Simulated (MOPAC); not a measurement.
**AM1 run of C3H5NSe (SMILES [SeH]C1CC=N1)**

Aim: the vertical ionisation energy of C3H5NSe at AM1, from 2 runs. 

The calculation is run with MOPAC 23.2.5.

2 further runs of the same task are left out: 2 set aside as unsound or not needed.

### Step 1. The structure to begin with

C3H5NSe: 10 atoms, total charge 0, spin state singlet. SMILES: `[SeH]C1CC=N1`. Geometry: optimised at AM1. This is one conformer, not always the lowest.

Bond lengths: Se1–C2 1.943 Å, C2–C3 1.558 Å, C3–C4 1.526 Å, C2–N5 1.473 Å, C4–N5 1.312 Å, Se1–H6 1.421 Å, C2–H7 1.106 Å, C3–H8 1.110 Å, C3–H9 1.109 Å, C4–H10 1.087 Å. Some angles: Se1–C2–C3 111.1°, Se1–C2–N5 112.9°, C3–C2–N5 89.0°, C2–C3–C4 81.7°, C3–C4–N5 96.7°, C2–N5–C4 92.6°, Se1–C2–H7 108.9°, C3–C2–H7 118.3°, N5–C2–H7 115.6°, C2–Se1–H6 94.7°.

### Step 2. The harmonic vibrations at AM1

Contents of c3h5nse.mop:

```
AM1 SINGLET FORCE THERMO(200,600,200) THREADS=1 AUX(PRECISION=6)
C3H5NSe, AM1

Se    -1.807327 +1     1.034367 +1     0.670006 +1
C     -0.549416 +1     0.019384 +1    -0.408672 +1
C      0.376580 +1    -0.856839 +1     0.486797 +1
C      1.437585 +1     0.088000 +1    -0.069242 +1
N      0.628963 +1     0.807478 +1    -0.810005 +1
H     -1.867605 +1     2.135356 +1    -0.226240 +1
H     -1.099953 +1    -0.471597 +1    -1.232977 +1
H      0.192848 +1    -0.781634 +1     1.578857 +1
H      0.467961 +1    -1.919316 +1     0.180746 +1
H      2.509709 +1     0.154602 +1     0.094569 +1
```

The run is started by

```
$ mopac c3h5nse.mop
```

c3h5nse.out:

```text
MOPAC v23.2.5
AM1 CALCULATION RESULTS
[...]
           Empirical Formula: C3 H5 N Se  =    10 atoms
      MOLECULAR POINT GROUP   :   C1
[...]
 DIPOLE           X         Y         Z       TOTAL
 POINT-CHG.     0.011     1.381     0.655     1.528
 HYBRID         0.797     0.105     0.160     0.819
 SUM            0.808     1.486     0.816     1.878
          GRADIENT NORM =   0.09249
[...]
          ZERO POINT ENERGY      45.707 KCAL/MOL
[...]
 FREQUENCY           104.69         C  3 -- C  4         +11.0% (131.0%)      0.0%
[...]
 FREQUENCY           182.26         C  2 -- C  4         +16.5% (318.3%)      0.0%
[...]
 FREQUENCY          3104.89         C  3 -- H  8         +43.2% ( 68.3%)     98.2%
[...]
 FREQUENCY          3119.84         C  2 -- H  7         +78.0% ( 90.2%)    100.0%
[...]
 FREQUENCY          3164.09         C  3 -- H  9         +51.4% ( 71.3%)     96.8%
[...]
 FREQUENCY          3248.26         C  4 -- H 10         +94.6% ( 99.9%)    100.0%
[...]
   TEMP. (K)   PARTITION FUNCTION   H.O.F.    ENTHALPY  HEAT CAPACITY ENTROPY
                                   KCAL/MOL   CAL/MOLE    CAL/K/MOL  CAL/K/MOL
 298.00  VIB.     0.8540D+01                  1694.9920    12.3684     9.9500
         ROT.     0.1511D+06                   888.2803     2.9808    26.6790
         INT.     0.1290D+07                  2583.2723    15.3492    36.6291
         TRA.     0.1500D+28                  1480.4672     4.9680    40.5890
         TOT.                       81.645    4063.7394    20.3173    77.2181
 200.00  VIB.     0.3417D+01                   723.8331     7.6200     6.0612
         ROT.     0.8305D+05                   596.1613     2.9808    25.4904
[...]
           FORCE CONSTANT IN CARTESIAN COORDINATES (Millidynes/A)
    ATOM   CHEMICAL       X               Y               Z
   NUMBER   SYMBOL  FORCE CONSTANT  FORCE CONSTANT  FORCE CONSTANT
      1      Se        3.309366        1.852676        0.870758
      2       C        5.689454        7.352324        8.525660
      3       C        7.455353        8.500593        7.893851
      4       C        6.111958       13.139330        8.540118
      5       N        3.591926       12.510958        6.331627
      6       H        0.378074        1.480322        0.547813
      7       H        1.127833        2.570035        3.020178
      8       H        2.901206        3.266139        0.673593
      9       H        3.013446        0.899960        2.923450
     10       H        1.863904        1.857492        3.113160
[...]
 * JOB ENDED NORMALLY *
[...]
```

Run time: 0.16 s. Hardware: 1 thread of Arm Neoverse V1, shared host.

### Step 3. The doublet cation: the energy at AM1

Contents of input.mop:

```
DISP CHARGE=1 UHF 1SCF AM1 AUX(PRECISION=9) THREADS=1
C3H5NSe

Se -1.807327 1 1.034367 1 0.670006 1
C -0.549416 1 0.019384 1 -0.408672 1
C 0.376580 1 -0.856839 1 0.486797 1
C 1.437585 1 0.088000 1 -0.069242 1
N 0.628963 1 0.807478 1 -0.810005 1
H -1.867605 1 2.135356 1 -0.226240 1
H -1.099953 1 -0.471597 1 -1.232977 1
H 0.192848 1 -0.781634 1 1.578857 1
H 0.467961 1 -1.919316 1 0.180746 1
H 2.509709 1 0.154602 1 0.094569 1
```

The run is started by

```
$ mopac input.mop
```

input.out:

```text
MOPAC v23.2.5
AM1 CALCULATION RESULTS
[...]
           Empirical Formula: C3 H5 N Se  =    10 atoms
      MOLECULAR POINT GROUP   :   C1
[...]
     SCF FIELD WAS ACHIEVED
[...]
                              SUM =        253.50425 KCAL/MOL = FINAL HEAT OF FORMATION
          TOTAL ENERGY            =       -795.15300 EV
          ELECTRONIC ENERGY       =      -2756.36613 EV
          CORE-CORE REPULSION     =       1961.21313 EV
          COSMO AREA              =        121.85 SQUARE ANGSTROMS
          COSMO VOLUME            =        112.16 CUBIC ANGSTROMS
          IONIZATION POTENTIAL    =         13.723921 EV
          ALPHA SOMO LUMO (EV)    =        -13.724 -5.085
          BETA  SOMO LUMO (EV)    =        -14.517 -7.185
          NO. OF ALPHA ELECTRONS  =         14
          NO. OF BETA  ELECTRONS  =         13
          MOLECULAR WEIGHT        =        134.0392         POINT GROUP:  C1
[...]
                             CARTESIAN COORDINATES
   1   Se       -1.807327000     1.034367000     0.670006000
   2    C       -0.549416000     0.019384000    -0.408672000
   3    C        0.376580000    -0.856839000     0.486797000
   4    C        1.437585000     0.088000000    -0.069242000
   5    N        0.628963000     0.807478000    -0.810005000
   6    H       -1.867605000     2.135356000    -0.226240000
   7    H       -1.099953000    -0.471597000    -1.232977000
   8    H        0.192848000    -0.781634000     1.578857000
   9    H        0.467961000    -1.919316000     0.180746000
  10    H        2.509709000     0.154602000     0.094569000
           Empirical Formula: C3 H5 N Se  =    10 atoms
[...]
              NET ATOMIC CHARGES AND DIPOLE CONTRIBUTIONS
  ATOM NO.   TYPE          CHARGE      No. of ELECS.   s-Pop       p-Pop
    1         Se           1.291353        4.7086     1.94187     2.76678
    2          C          -0.421526        4.4215     1.32156     3.09996
    3          C          -0.200698        4.2007     1.25083     2.94987
    4          C          -0.066114        4.0661     1.29371     2.77240
    5          N          -0.113147        5.1131     1.78187     3.33128
    6          H          -0.150180        1.1502     1.15018
    7          H           0.172731        0.8273     0.82727
    8          H           0.115261        0.8847     0.88474
    9          H           0.155491        0.8445     0.84451
   10          H           0.216830        0.7832     0.78317
 DIPOLE           X         Y         Z       TOTAL
 POINT-CHG.    -3.508     0.121     3.717     5.112
 HYBRID         0.501    -0.658    -0.693     1.079
 SUM           -3.007    -0.536     3.024     4.298
[...]
                    (S**2)  =    0.765879
[...]
 * JOB ENDED NORMALLY *
[...]
```

Wall time 0.04 s (1 thread of Arm Neoverse V1, shared host).

### Step 4. Results

Level: AM1.

| quantity | value |
| --- | --- |
| run 2, AM1: heat of formation | 81.6 kcal/mol |
| run 2, AM1: lowest harmonic wavenumber | 105 cm⁻¹ |
| run 2, AM1: highest harmonic wavenumber | 3248 cm⁻¹ |
| run 2, AM1: zero-point energy | 191.2 kJ/mol |
| doublet cation: total energy | -29.22133 Eh |
| doublet cation: HOMO energy (over α and β) | -13.72 eV |
| doublet cation: LUMO energy (over α and β) | -7.18 eV |
| doublet cation: heat of formation | 253.5 kcal/mol |
| doublet cation: ⟨S²⟩ | 0.766 |
| vertical ionisation energy (to the doublet cation) | 7.453 eV |

**Reading.** The vertical ionisation energy comes to 7.45 eV (172 kcal/mol). All 24 modes (run 2, AM1) are real, so the shape is a minimum at this level.
